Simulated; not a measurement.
# C₃H₄Al radical: an energy map over angle C2–Al3–C4 and change of the bonds Al3–C2, Al3–C4, all alike

How does the energy of C3H4Al, SMILES C#[C][Al][CH3], spin multiplicity 2 change over two coordinates at once? A grid of runs gives the map.

Program: an electronic-structure code. Level of theory: UKS PBE0-D4/def2-SVP. These are calculated values, not measurements.

## 1. The system as given

SMILES `C#[C][Al][CH3]`, 8 atoms, charge 0, spin multiplicity 2.

Atoms are counted from 1 here; the program's logs count them from 0.

Bond lengths: C1–C2 1.236 Å, C1–H5 1.083 Å, C2–Al3 1.930 Å, Al3–C4 1.978 Å, C4–H6 1.112 Å, C4–H7 1.112 Å, C4–H8 1.107 Å. Angles: C2–C1–H5 179.3°, C1–C2–Al3 174.1°, C2–Al3–C4 118.0°, Al3–C4–H6 108.9°, Al3–C4–H7 109.0°, Al3–C4–H8 114.2°, H6–C4–H7 107.2°, H6–C4–H8 108.6°, H7–C4–H8 108.7°.

Geometry (Å):

```xyz
8

C     2.7001    0.0619    0.5348
C     1.5146   -0.2868    0.4910
Al   -0.2819   -0.9908    0.5303
C    -1.6992    0.0273   -0.4001
H     3.7359    0.3775    0.5665
H    -1.7563    1.0482    0.0369
H    -1.4185    0.1427   -1.4698
H    -2.7026   -0.4371   -0.3453
```

This geometry comes from a loose relaxation at PBE in a small basis, which is not shown.

## 2. Relaxing the molecule

Input file input.yaml:

```yaml
crystal:
  periodic: [false, false, false]
  atoms:
    - { symbol: C, position_ang: [2.700119, 0.061926, 0.534814] }
    - { symbol: C, position_ang: [1.514643, -0.286835, 0.490966] }
    - { symbol: Al, position_ang: [-0.281899, -0.990806, 0.530283] }
    - { symbol: C, position_ang: [-1.699208, 0.02729, -0.400114] }
    - { symbol: H, position_ang: [3.735921, 0.377488, 0.566538] }
    - { symbol: H, position_ang: [-1.756337, 1.048216, 0.036896] }
    - { symbol: H, position_ang: [-1.418538, 0.142738, -1.469837] }
    - { symbol: H, position_ang: [-2.702601, -0.437116, -0.345346] }
magnetization:
  spin_polarized: true
  initial_magnetization: 1
basis:
  gaussian: { orbitals: def2-SVP }
hamiltonian:
  xc: pbe0
  dispersion: d4
output:
  forces: true
relax:
  f_tol: 0.003
  max_steps: 120
```

Run with:

```
$ dft run input.yaml --threads 1 --pin off --max-ram 2560MiB --backend cpu --events-out ev --progress --plain --runs-dir out
```

Output:

```text
Warning: RAYON_NUM_THREADS=1 ignored (pool sized by the plan → 1); use --threads N
The last accepted step is kept in <dir> (removed where the run ends without a failure and the disk answers)
Engine: dft, aarch64-unknown-linux-gnu
Functional definition: PBE0
  parameter a = 0.25
  parameter kappa = 0.804
  parameter beta = 0.06672455060314922
  exchange = (1 - a)*pbe_x(kappa = kappa, mu = beta*pi^2/3) + a*exact_x
  correlation = pbe_c(beta = beta)
882 factors; integrals over basis functions are off by at most 3.4e-4 eV
mean field evaluation 1: about -9749.6752 eV, gradient 4.0e1 eV
mean field evaluation 2: about -9740.6210 eV, gradient 5.3e1 eV
mean field evaluation 4: about -9758.4476 eV, gradient 8.4e0 eV
mean field evaluation 8: about -9758.8296 eV, gradient 3.9e-1 eV
mean field evaluation 16: about -9758.8309 eV, gradient 1.0e-3 eV
mean field -9758.83091831 eV, -358.6304214748 hartree, gradient 6.4e-5 eV, S^2 0.751903; 0 other end points of the search recorded, 0 dependent functions left out
the calculation of the forces begins
reference -9758.83094760 eV, -358.6304225510 hartree; 18, 17 occupied and 62, 63 virtual orbitals, 882 factors
relax step   1: F+E_penalty+E_count = -9758.95080150 eV  Δ(F+E_penalty+E_count) = +0.000e0 eV  max|allowed force component| = 1.070e0 eV/Å  Δτ_max = 0.0000 Å  (35 SCF iters, accepted)
these checks for a lower state are left out or cut short: starts, cluster_reference, orbital_swaps, neighbouring_geometries, increment
882 factors; integrals over basis functions are off by at most 3.3e-4 eV
mean field -9758.84309458 eV, -358.6308689443 hartree, gradient 1.1e-5 eV, S^2 0.751791; 0 other end points of the search recorded, 0 dependent functions left out
the calculation of the forces begins
reference -9758.84312384 eV, -358.6308700197 hartree; 18, 17 occupied and 62, 63 virtual orbitals, 882 factors
relax step   2: F+E_penalty+E_count = -9758.96332089 eV  Δ(F+E_penalty+E_count) = -1.252e-2 eV  max|allowed force component| = 7.363e-2 eV/Å  Δτ_max = 0.0208 Å  (39 SCF iters, accepted)
these checks for a lower state are left out or cut short: starts, cluster_reference, orbital_swaps, neighbouring_geometries, increment
882 factors; integrals over basis functions are off by at most 3.3e-4 eV
mean field evaluation 32: about -9758.8435 eV, gradient 1.7e-4 eV
mean field -9758.84351660 eV, -358.6308844534 hartree, gradient 2.0e-5 eV, S^2 0.751780; 0 other end points of the search recorded, 0 dependent functions left out
the calculation of the forces begins
reference -9758.84354587 eV, -358.6308855289 hartree; 18, 17 occupied and 62, 63 virtual orbitals, 882 factors
relax step   3: F+E_penalty+E_count = -9758.96381227 eV  Δ(F+E_penalty+E_count) = -4.914e-4 eV  max|allowed force component| = 1.835e-2 eV/Å  Δτ_max = 0.0042 Å  (30 SCF iters, accepted)
these checks for a lower state are left out or cut short: starts, cluster_reference, orbital_swaps, neighbouring_geometries, increment
882 factors; integrals over basis functions are off by at most 3.3e-4 eV
mean field -9758.84353029 eV, -358.6308849563 hartree, gradient 2.6e-5 eV, S^2 0.751763; 0 other end points of the search recorded, 0 dependent functions left out
the calculation of the forces begins
reference -9758.84355955 eV, -358.6308860318 hartree; 18, 17 occupied and 62, 63 virtual orbitals, 882 factors
relax step   4: F+E_penalty+E_count = -9758.96386579 eV  Δ(F+E_penalty+E_count) = -5.352e-5 eV  max|allowed force component| = 2.642e-2 eV/Å  Δτ_max = 0.0058 Å  (31 SCF iters, accepted)
these checks for a lower state are left out or cut short: starts, cluster_reference, orbital_swaps, neighbouring_geometries, increment
882 factors; integrals over basis functions are off by at most 3.3e-4 eV
mean field -9758.84356588 eV, -358.6308862644 hartree, gradient 2.4e-5 eV, S^2 0.751758; 0 other end points of the search recorded, 0 dependent functions left out
the calculation of the forces begins
reference -9758.84359515 eV, -358.6308873399 hartree; 18, 17 occupied and 62, 63 virtual orbitals, 882 factors
relax step   5: F+E_penalty+E_count = -9758.96390406 eV  Δ(F+E_penalty+E_count) = -3.827e-5 eV  max|allowed force component| = 1.330e-2 eV/Å  Δτ_max = 0.0032 Å  (30 SCF iters, accepted)
these checks for a lower state are left out or cut short: starts, cluster_reference, orbital_swaps, neighbouring_geometries, increment
882 factors; integrals over basis functions are off by at most 3.3e-4 eV
mean field -9758.84355932 eV, -358.6308860231 hartree, gradient 1.6e-5 eV, S^2 0.751756; 0 other end points of the search recorded, 0 dependent functions left out
the calculation of the forces begins
reference -9758.84358858 eV, -358.6308870984 hartree; 18, 17 occupied and 62, 63 virtual orbitals, 882 factors
relax step   6: F+E_penalty+E_count = -9758.96391959 eV  Δ(F+E_penalty+E_count) = -1.554e-5 eV  max|allowed force component| = 1.747e-3 eV/Å  Δτ_max = 0.0033 Å  (30 SCF iters, accepted)
882 factors; integrals over basis functions are off by at most 3.3e-4 eV
mean field evaluation 64: about -9758.8434 eV, gradient 9.1e-2 eV
mean field -9758.84355932 eV, -358.6308860231 hartree, gradient 1.6e-5 eV, S^2 0.751756; 1 other end points of the search recorded, 0 dependent functions left out
the calculation of the forces begins
reference -9758.84358858 eV, -358.6308870984 hartree; 18, 17 occupied and 62, 63 virtual orbitals, 882 factors
Total energy: -9758.96394885 eV, -358.6353102570 hartree
Atom 0 at     2.678396     0.062687     0.530573 Å, force    -0.000151     0.000944    -0.000586 eV/Å
Atom 1 at     1.508900    -0.296682     0.494599 Å, force    -0.000949    -0.000856     0.000307 eV/Å
Atom 2 at    -0.284977    -0.994122     0.527672 Å, force     0.001639    -0.000853     0.000751 eV/Å
Atom 3 at    -1.684971     0.027738    -0.397270 Å, force    -0.001272     0.000387    -0.000436 eV/Å
Atom 4 at     3.704622     0.386311     0.557103 Å, force     0.000140    -0.000090     0.000147 eV/Å
Atom 5 at    -1.737673     1.042433     0.034719 Å, force    -0.000204    -0.000785    -0.000025 eV/Å
Atom 6 at    -1.407843     0.141988    -1.459857 Å, force    -0.000435    -0.000494     0.000533 eV/Å
Atom 7 at    -2.684354    -0.427452    -0.343340 Å, force     0.001231     0.001747    -0.000691 eV/Å
Dipole moment:    -0.032019     0.042005    -0.032494 e Å
```

It took 29 s on 1 thread of Arm Neoverse V2, shared host; peak memory 0.21 GiB.

Step by step:

```tsv
step	energy from step 1 (eV)	largest force component (eV/Å)
1	0.0000	1.0699
2	-0.0125	0.0736
3	-0.0130	0.0183
4	-0.0131	0.0264
5	-0.0131	0.0133
6	-0.0131	0.0017
```

Distances of close pairs at the start and the end, largest changes first:

```tsv
bond	before (Å)	after (Å)	change (Å)
Al3–C4	1.978	1.965	-0.013
C1–C2	1.236	1.224	-0.012
C4–H6	1.112	1.104	-0.008
C4–H7	1.112	1.104	-0.008
C4–H8	1.107	1.099	-0.008
C1–H5	1.083	1.076	-0.007
C2–Al3	1.930	1.925	-0.005
```

## 3. Plan of the scan

The axes are (1) angle C2–Al3–C4: 9 values from 72.9 to 162.9 °; (2) change of the bonds Al3–C2, Al3–C4, all alike: 9 values from −0.214 to 0.331 Å.

Nothing else is relaxed (all other coordinates rigid). Energies count from the relaxed molecule at the same level. Points are written as (first, second).

Below, 3 of the grid's runs; all are launched alike.

## 4. Point (117.9°, −0.010 Å)

Input file input.yaml:

```yaml
crystal:
  periodic: [false, false, false]
  atoms:
    - { symbol: C, position_ang: [2.669042, 0.059162, 0.530678] }
    - { symbol: C, position_ang: [1.499557, -0.300246, 0.49473] }
    - { symbol: Al, position_ang: [-0.284977, -0.994122, 0.527672] }
    - { symbol: C, position_ang: [-1.677792, 0.02259, -0.392582] }
    - { symbol: H, position_ang: [3.695258, 0.382821, 0.557184] }
    - { symbol: H, position_ang: [-1.730469, 1.037283, 0.039412] }
    - { symbol: H, position_ang: [-1.400639, 0.136839, -1.455163] }
    - { symbol: H, position_ang: [-2.677192, -0.432567, -0.338677] }
magnetization:
  spin_polarized: true
  initial_magnetization: 1
basis:
  gaussian: { orbitals: def2-SVP }
hamiltonian:
  xc: pbe0
  dispersion: d4
output:
  forces: true
```

Run with:

```
$ dft run input.yaml --threads 1 --pin off --max-ram 2560MiB --backend cpu --events-out ev --progress --plain --runs-dir out
```

Output:

```text
Warning: RAYON_NUM_THREADS=1 ignored (pool sized by the plan → 1); use --threads N
[... 7 set-up lines as earlier in the session ...]
806 factors; integrals over basis functions are off by at most 1.4e-3 eV
mean field evaluation 1: about -9749.3556 eV, gradient 4.1e1 eV
mean field evaluation 2: about -9740.6148 eV, gradient 5.3e1 eV
mean field evaluation 4: about -9758.3433 eV, gradient 8.2e0 eV
mean field evaluation 8: about -9758.8392 eV, gradient 5.5e-1 eV
mean field evaluation 16: about -9758.8417 eV, gradient 1.1e-3 eV
mean field -9758.84168822 eV, -358.6308172615 hartree, gradient 8.9e-6 eV, S^2 0.751751; 0 other end points of the search recorded, 0 dependent functions left out
the calculation of the forces begins
reference -9758.84171746 eV, -358.6308183363 hartree; 18, 17 occupied and 62, 63 virtual orbitals, 806 factors
Total energy: -9758.96240551 eV, -358.6352535401 hartree
Atom 0 at     2.669042     0.059162     0.530678 Å, force     0.006466     0.003517    -0.000713 eV/Å
Atom 1 at     1.499557    -0.300246     0.494730 Å, force     0.150022     0.053628     0.000095 eV/Å
Atom 2 at    -0.284977    -0.994122     0.527672 Å, force    -0.049202    -0.126900     0.066215 eV/Å
Atom 3 at    -1.677792     0.022590    -0.392582 Å, force    -0.096700     0.054448    -0.054129 eV/Å
Atom 4 at     3.695258     0.382821     0.557184 Å, force     0.000739    -0.000202     0.000344 eV/Å
Atom 5 at    -1.730469     1.037283     0.039412 Å, force    -0.003887     0.002313    -0.003741 eV/Å
Atom 6 at    -1.400639     0.136839    -1.455163 Å, force    -0.004451     0.003493    -0.001675 eV/Å
Atom 7 at    -2.677192    -0.432567    -0.338677 Å, force    -0.002988     0.009702    -0.006396 eV/Å
Dipole moment:    -0.026581     0.046929    -0.034300 e Å
```

Wall time 4.4 s (1 thread of Arm Neoverse V2, shared host); peak memory 0.19 GiB.

Energy on the map's scale: 0.0015 eV.

## 5. Grid point (129.1°, −0.214 Å)

Input file input.yaml:

```yaml
crystal:
  periodic: [false, false, false]
  atoms:
    - { symbol: C, position_ang: [2.545977, -0.247264, 0.68992] }
    - { symbol: C, position_ang: [1.354315, -0.507962, 0.589223] }
    - { symbol: Al, position_ang: [-0.284977, -0.994122, 0.527672] }
    - { symbol: C, position_ang: [-1.642645, -0.205437, -0.246509] }
    - { symbol: H, position_ang: [3.592587, -0.010174, 0.773416] }
    - { symbol: H, position_ang: [-1.757834, 0.80996, 0.171457] }
    - { symbol: H, position_ang: [-1.428593, -0.090129, -1.323463] }
    - { symbol: H, position_ang: [-2.597039, -0.739772, -0.134746] }
magnetization:
  spin_polarized: true
  initial_magnetization: 1
basis:
  gaussian: { orbitals: def2-SVP }
hamiltonian:
  xc: pbe0
  dispersion: d4
output:
  forces: true
```

Run with:

```
$ dft run input.yaml --threads 1 --pin off --max-ram 2560MiB --backend cpu --events-out ev --progress --plain --runs-dir out
```

Output:

```text
Warning: RAYON_NUM_THREADS=1 ignored (pool sized by the plan → 1); use --threads N
[... 7 set-up lines as earlier in the session ...]
806 factors; integrals over basis functions are off by at most 1.3e-3 eV
mean field evaluation 1: about -9745.9133 eV, gradient 4.5e1 eV
mean field evaluation 2: about -9726.8319 eV, gradient 6.7e1 eV
mean field evaluation 4: about -9757.1165 eV, gradient 1.0e1 eV
mean field evaluation 8: about -9757.8496 eV, gradient 9.4e-1 eV
mean field evaluation 16: about -9757.8600 eV, gradient 5.8e-3 eV
mean field -9757.86004889 eV, -358.5947426815 hartree, gradient 5.3e-5 eV, S^2 0.753028; 0 other end points of the search recorded, 0 dependent functions left out
the calculation of the forces begins
reference -9757.86007868 eV, -358.5947437765 hartree; 18, 17 occupied and 62, 63 virtual orbitals, 806 factors
Total energy: -9757.98471332 eV, -358.5993240151 hartree
Atom 0 at     2.545977    -0.247264     0.689920 Å, force     0.293782     0.071707     0.020359 eV/Å
Atom 1 at     1.354315    -0.507962     0.589223 Å, force     4.925251     1.722802     0.025942 eV/Å
Atom 2 at    -0.284977    -0.994122     0.527672 Å, force    -1.610515    -4.092555     2.134297 eV/Å
Atom 3 at    -1.642645    -0.205437    -0.246509 Å, force    -3.331406     2.043162    -1.966590 eV/Å
Atom 4 at     3.592587    -0.010174     0.773416 Å, force     0.017944    -0.032377     0.023591 eV/Å
Atom 5 at    -1.757834     0.809960     0.171457 Å, force    -0.131704     0.071311    -0.098249 eV/Å
Atom 6 at    -1.428593    -0.090129    -1.323463 Å, force    -0.140741     0.094271    -0.061404 eV/Å
Atom 7 at    -2.597039    -0.739772    -0.134746 Å, force    -0.022610     0.121680    -0.077946 eV/Å
Dipole moment:     0.055021     0.199403    -0.109150 e Å
```

Run time: 4.8 s. Hardware: 1 thread of Arm Neoverse V2, shared host; peak memory 0.19 GiB.

That is 0.98 eV from the zero.

## 6. The run at (84.1°, 0.194 Å)

Input file input.yaml:

```yaml
crystal:
  periodic: [false, false, false]
  atoms:
    - { symbol: C, position_ang: [2.4487, 0.851542, 0.001714] }
    - { symbol: C, position_ang: [1.411928, 0.220403, 0.159598] }
    - { symbol: Al, position_ang: [-0.284977, -0.994122, 0.527672] }
    - { symbol: C, position_ang: [-1.332493, 0.509551, -0.613065] }
    - { symbol: H, position_ang: [3.355696, 1.413018, -0.142088] }
    - { symbol: H, position_ang: [-1.206347, 1.490031, -0.121393] }
    - { symbol: H, position_ang: [-0.875067, 0.588218, -1.614822] }
    - { symbol: H, position_ang: [-2.407848, 0.314851, -0.733799] }
magnetization:
  spin_polarized: true
  initial_magnetization: 1
basis:
  gaussian: { orbitals: def2-SVP }
hamiltonian:
  xc: pbe0
  dispersion: d4
output:
  forces: true
```

Run with:

```
$ dft run input.yaml --threads 1 --pin off --max-ram 2560MiB --backend cpu --events-out ev --progress --plain --runs-dir out
```

Output:

```text
Warning: RAYON_NUM_THREADS=1 ignored (pool sized by the plan → 1); use --threads N
[... 7 set-up lines as earlier in the session ...]
806 factors; integrals over basis functions are off by at most 1.3e-3 eV
mean field evaluation 1: about -9747.8883 eV, gradient 4.1e1 eV
mean field evaluation 2: about -9715.3980 eV, gradient 7.5e1 eV
mean field evaluation 4: about -9757.2608 eV, gradient 9.7e0 eV
mean field evaluation 8: about -9757.9224 eV, gradient 5.3e-1 eV
mean field evaluation 16: about -9757.9250 eV, gradient 1.2e-3 eV
mean field -9757.92497491 eV, -358.5971286690 hartree, gradient 7.5e-5 eV, S^2 0.755594; 0 other end points of the search recorded, 0 dependent functions left out
the calculation of the forces begins
reference -9757.92500286 eV, -358.5971296958 hartree; 18, 17 occupied and 62, 63 virtual orbitals, 806 factors
Total energy: -9758.05279773 eV, -358.6018260708 hartree
Atom 0 at     2.448700     0.851542     0.001714 Å, force     0.126994     0.104420    -0.035855 eV/Å
Atom 1 at     1.411928     0.220403     0.159598 Å, force    -0.743840    -1.797011     0.929850 eV/Å
Atom 2 at    -0.284977    -0.994122     0.527672 Å, force     1.094339     3.140081    -1.668376 eV/Å
Atom 3 at    -1.332493     0.509551    -0.613065 Å, force    -0.694177    -1.020636     0.467516 eV/Å
Atom 4 at     3.355696     1.413018    -0.142088 Å, force    -0.055674     0.056002    -0.046074 eV/Å
Atom 5 at    -1.206347     1.490031    -0.121393 Å, force     0.179873    -0.256931     0.236889 eV/Å
Atom 6 at    -0.875067     0.588218    -1.614822 Å, force     0.193592    -0.294554     0.179035 eV/Å
Atom 7 at    -2.407848     0.314851    -0.733799 Å, force    -0.101106     0.068630    -0.062985 eV/Å
Dipole moment:    -0.201357    -0.256471     0.111940 e Å
```

It took 4.7 s on 1 thread of Arm Neoverse V2, shared host; peak memory 0.19 GiB.

Energy on the map's scale: 0.91 eV.

## 7. The map

81 points were computed. Energies in eV, from the relaxed molecule at the same level:

| change of the bonds Al3–C2, Al3–C4, all alike (Å) ↓, angle C2–Al3–C4 (°) → | 72.9 | 84.1 | 95.4 | 106.6 | 117.9 | 129.1 | 140.4 | 151.6 | 162.9 |
| --- | --- | --- | --- | --- | --- | --- | --- | --- | --- |
| 0.331 | 1.83 | 1.40 | 1.17 | 1.06 | 1.04 | 1.11 | 1.25 | 1.46 | 1.73 |
| 0.263 | 1.63 | 1.14 | 0.87 | 0.74 | 0.72 | 0.79 | 0.94 | 1.17 | 1.47 |
| 0.194 | 1.48 | 0.91 | 0.61 | 0.46 | 0.43 | 0.50 | 0.66 | 0.90 | 1.22 |
| 0.126 | 1.39 | 0.75 | 0.40 | 0.24 | 0.20 | 0.27 | 0.43 | 0.68 | 1.01 |
| 0.058 | 1.40 | 0.68 | 0.29 | 0.10 | 0.05 | 0.11 | 0.27 | 0.52 | 0.85 |
| −0.010 | 1.54 | 0.72 | 0.28 | 0.07 | 0.00 | 0.06 | 0.21 | 0.46 | 0.78 |
| −0.078 | 1.85 | 0.94 | 0.44 | 0.19 | 0.10 | 0.15 | 0.29 | 0.53 | 0.83 |
| −0.146 | 2.39 | 1.36 | 0.80 | 0.51 | 0.41 | 0.43 | 0.56 | 0.78 | 1.06 |
| −0.214 | 3.22 | 2.08 | 1.44 | 1.11 | 0.97 | 0.98 | 1.09 | 1.29 | 1.54 |

On the same grid, dipole moment (D):

| change of the bonds Al3–C2, Al3–C4, all alike (Å) ↓, angle C2–Al3–C4 (°) → | 72.9 | 84.1 | 95.4 | 106.6 | 117.9 | 129.1 | 140.4 | 151.6 | 162.9 |
| --- | --- | --- | --- | --- | --- | --- | --- | --- | --- |
| 0.331 | 2.10 | 2.13 | 1.93 | 1.67 | 1.43 | 1.28 | 1.30 | 1.45 | 1.62 |
| 0.263 | 1.93 | 1.89 | 1.65 | 1.36 | 1.11 | 0.99 | 1.09 | 1.34 | 1.62 |
| 0.194 | 1.78 | 1.66 | 1.37 | 1.06 | 0.81 | 0.76 | 0.97 | 1.34 | 1.73 |
| 0.126 | 1.63 | 1.43 | 1.10 | 0.77 | 0.54 | 0.62 | 0.96 | 1.39 | 1.85 |
| 0.058 | 1.49 | 1.21 | 0.84 | 0.50 | 0.34 | 0.61 | 1.02 | 1.47 | 1.93 |
| −0.010 | 1.34 | 0.98 | 0.59 | 0.23 | 0.31 | 0.70 | 1.12 | 1.54 | 1.94 |
| −0.078 | 1.18 | 0.76 | 0.35 | 0.07 | 0.45 | 0.84 | 1.22 | 1.60 | 1.91 |
| −0.146 | 1.02 | 0.53 | 0.12 | 0.28 | 0.64 | 0.99 | 1.32 | 1.63 | 1.86 |
| −0.214 | 0.88 | 0.31 | 0.15 | 0.51 | 0.83 | 1.12 | 1.39 | 1.64 | 1.82 |

## 8. Results

| quantity | value |
| --- | --- |
| lowest point | (117.9°, −0.010 Å), 0.0015 eV |
| highest computed point | (72.9°, −0.214 Å), 3.22 eV above the lowest |
| dipole moment (D) | 0.07 at (106.6°, −0.078 Å) to 2.13 at (84.1°, 0.331 Å); 0.31 at the lowest point |
| time for the whole task | 7.4 min on 1 thread, shared host |

The lowest computed point is at (117.9°, −0.010 Å), 0.0015 eV from the relaxed molecule at the same level. The grid is coarse, so the lowest point of the scanned range may lie between grid points; coordinates that were held can hide deeper minima. No other kind of well shows on this grid. The highest computed point, (72.9°, −0.214 Å), lies 3.22 eV above the lowest. Round the minimum the two coordinates are nearly uncoupled.
